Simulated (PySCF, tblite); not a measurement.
# C₆H₁₄AsB: infrared bands, NMR shifts, electronic excitations and core binding energies in gas and solvents, part 3 of 3

tblite 0.8.0 and PySCF 2.14.0. Atoms count from 0. The steps go on from the part before.

## Step 10: Shielding tensors: PBE0/pcSseg-1 in chloroform

The job: settings as JSON, then the geometry in Å.

```
{"job": {"kind": "nmr", "xc": "PBE0", "basis": "pcSseg-1", "solvent": "chloroform", "pop": false}, "charge": 0, "multiplicity": 1}
C      2.608983    -1.149081     0.322912
B      1.442272    -0.177790    -0.102067
C      1.774734     1.288804    -0.587704
C     -0.036454    -0.671759    -0.047527
C     -1.138726    -0.027181    -0.887854
C     -2.433065     0.059647    -0.084493
C     -2.098318     0.715904     1.246697
As    -0.409035    -0.099029     1.887626
H      3.358027    -0.654454     0.962095
H      2.283924    -2.083769     0.804542
H      3.147353    -1.429236    -0.602798
H      1.048713     2.038271    -0.231941
H      2.786447     1.630154    -0.324412
H      1.698681     1.303770    -1.691435
H     -0.127903    -1.768081    -0.030468
H     -1.283453    -0.595703    -1.821586
H     -0.838591     0.990885    -1.189284
H     -3.215121     0.616773    -0.628907
H     -2.827817    -0.955923     0.093614
H     -1.903111     1.793231     1.121770
H     -2.881136     0.606342     2.011907
H     -1.034413    -1.437046     2.277690
```

Method: GIAO PBE0/pcSseg-1 NMR shielding, non-relativistic, IEF-PCM chloroform.

Standard output:

```text
coarse grid: 78200 points
cycle   1  E = -2496.8508888803  dE = -2.155e-01  |g| = 8.570e-01  |ddm| = 4.200e+00
cycle   2  E = -2496.8174330295  dE =  3.346e-02  |g| = 8.178e-01  |ddm| = 1.160e+00
cycle   3  E = -2496.9375897345  dE = -1.202e-01  |g| = 1.349e-01  |ddm| = 7.846e-01
cycle   4  E = -2496.9417334691  dE = -4.144e-03  |g| = 4.750e-02  |ddm| = 1.662e-01
cycle   5  E = -2496.9422993312  dE = -5.659e-04  |g| = 6.615e-03  |ddm| = 4.467e-02
cycle   6  E = -2496.9423109888  dE = -1.166e-05  |g| = 1.361e-03  |ddm| = 8.978e-03
cycle   7  E = -2496.9423113882  dE = -3.994e-07  |g| = 7.017e-04  |ddm| = 2.116e-03
final grid: 166744 points
cycle   8  E = -2496.9423290644  dE = -4.211e-10  |g| = 9.512e-04  |ddm| = 3.274e-03
cycle   9  E = -2496.9423288256  dE =  2.387e-07  |g| = 1.339e-03  |ddm| = 2.084e-03
cycle  10  E = -2496.9423293019  dE = -4.763e-07  |g| = 5.150e-05  |ddm| = 1.244e-03
cycle  11  E = -2496.9423293025  dE = -6.153e-10  |g| = 8.687e-06  |ddm| = 4.692e-05
converged SCF energy = -2496.9423293025

GIAO shielding tensors (ppm)
atom      isotropic    diamagn.    paramagn.     s11        s22        s33       span
  0 C      169.593     251.938     -82.344    155.697    167.190    185.892     30.195
  1 B       26.286     186.326    -160.040    -24.968    -17.473    121.298    146.267
  2 C      176.181     252.712     -76.531    163.200    181.395    183.949     20.749
  3 C      138.253     251.307    -113.053     86.370    158.704    169.686     83.316
  4 C      149.791     246.028     -96.236    121.839    160.935    166.601     44.762
  5 C      144.320     248.643    -104.323    111.992    154.173    166.795     54.803
  6 C      157.596     250.790     -93.194    131.906    163.130    177.752     45.847
  7 As    1476.047    2876.865   -1400.818   1164.911   1545.103   1718.126    553.216
  8 H       30.276      29.081       1.195     27.148     28.132     35.547      8.399
  9 H       30.650      31.215      -0.565     26.421     30.870     34.660      8.240
 10 H       30.523      28.548       1.975     26.943     27.972     36.655      9.711
 11 H       30.537      31.922      -1.385     25.730     32.290     33.589      7.858
 12 H       30.529      29.640       0.890     26.580     28.620     36.387      9.807
 13 H       30.866      30.160       0.706     25.766     29.702     37.130     11.364
 14 H       28.400      33.979      -5.578     23.927     26.314     34.960     11.033
 15 H       29.222      30.730      -1.508     23.701     27.035     36.929     13.228
 16 H       29.862      32.424      -2.561     24.029     29.481     36.077     12.047
 17 H       28.932      28.839       0.093     23.093     26.144     37.560     14.467
 18 H       29.646      30.931      -1.285     25.364     26.837     36.737     11.373
 19 H       30.086      30.655      -0.569     24.625     27.231     38.400     13.775
 20 H       29.323      29.344      -0.021     23.539     26.372     38.057     14.518
 21 H       27.828      31.559      -3.731     20.990     23.374     39.120     18.130
```

It took 25 s on 1 thread of AMD EPYC 9R45, shared host; peak memory 1.4 GiB.

In short: δ C3 46.9, C5 40.8, C4 35.4, C6 27.6, H21 3.42, H14 2.85 ppm.

## Step 11: Side by side: NMR shifts

Shifts (ppm) of some atoms, chosen among heavy atoms and hydrogens apart, with basis size and wall time:

```csv
run,C3,C4,C6,H14,H19,B1,As7,functions,time
PBE0/pcSseg-1,45.5,34.8,26.9,2.80,1.05,74.6,439,230,32 s
CAM-B3LYP/pcSseg-1,44.6,34.4,26.1,2.63,0.99,78.0,453,230,35 s
PBE0/pcSseg-1 in acetonitrile,47.5,35.6,27.9,2.87,1.21,75.0,437,230,27 s
PBE0/pcSseg-1 in chloroform,46.9,35.4,27.6,2.85,1.16,74.9,438,230,25 s
```

The continuum's effect on the ground state:

```csv
solvent,ε,polarisation energy (Eh),μ (D)
chloroform,4.71,-0.0022,1.85
acetonitrile,35.69,-0.0033,2.04
```

## Step 12: Results

This closing draws on all 3 parts.

```
                                                               quantity                                                     value
                              strongest single infrared mode (GFN2-xTB)                                     1810 cm⁻¹, 813 km/mol
                                           zero-point energy (GFN2-xTB)                                            115.2 kcal/mol
                                                            point group                                                        C1
                                   rotational constants (main isotopes)                                      1.95, 1.12, 0.88 GHz
13C shifts against TMS (PBE0/pcSseg-1, means over atoms taken as alike)                          45.5, 40.4, 34.8, 26.9, 12.2 ppm
 1H shifts against TMS (PBE0/pcSseg-1, means over atoms taken as alike)  3.39, 2.80, 2.30, 2.01, 1.84, 1.57, 1.35, 1.05, 0.69 ppm
                            11B shifts against BF3·OEt2 (PBE0/pcSseg-1)                                                  74.6 ppm
                               75As shifts against AsH3 (PBE0/pcSseg-1)                                                   439 ppm
                                  surface potential, least and greatest                                        -0.84 V and 0.69 V
                                   lowest singlet (CAM-B3LYP/def2-SVPD)                               5.87 eV (211 nm), f = 0.038
                               brightest single state of those computed                               state 8, 7.36 eV, f = 0.133
                                                         lowest triplet                                                   5.04 eV
                                      vertical ionisation energy (ΔSCF)                                                   8.91 eV
                                       C1s binding energies, SCAN/pcX-2  C5 290.48, C4 290.37, C6 290.23, C0 289.63, C3 289.44 eV
                                       B1s binding energies, SCAN/pcX-2                                              B1 194.84 eV
                          range of the shift of C3 (PBE0/pcSseg-1 runs)                                          45.5 to 47.5 ppm
```

What this shows: The optimisation took 150 steps and gained 0.279 eV; among the close pairs (by a distance rule), C3–As7 changed most, from 1.979 to 2.051 Å (GFN2-xTB). No mode is imaginary among the 60: a minimum at this level. The strongest single mode, at 1810 cm⁻¹, moves mainly H21. Unscaled tight-binding wavenumbers are off by several per cent, some by more. Its intensities can rank the bands wrongly. The optimisation took 11 steps and gained 0.219 eV; among the close pairs (by a distance rule), B1–C3 changed most, from 1.519 to 1.560 Å (PBE0/def2-SVP). The first singlet state (HOMO→LUMO+1 0.62, HOMO→LUMO 0.34) lies at 5.87 eV and is weak; of the 10 states computed, the strongest absorption comes from state 8 at 7.36 eV. The lowest triplet lies 0.83 eV below the lowest singlet (triplets in Tamm-Dancoff, singlets in full TDDFT). The C1s levels kept as sound span 1.04 eV, from C3 (sp3 CH bonded to As and B) up to C5 (sp3 CH2 in a ring). At one level, PBE0/pcSseg-1: Across the 3 runs the shift of C3 moves most, between 45.5 (PBE0/pcSseg-1) and 47.5 ppm (PBE0/pcSseg-1 in acetonitrile). Part of that comes from the computed reference. The continuum holds electrostatics alone: no hydrogen bonds to the solvent, and the gas-phase geometry is kept. Spin-orbit coupling is left out, which matters for shieldings and couplings at and beside the heavy atoms.
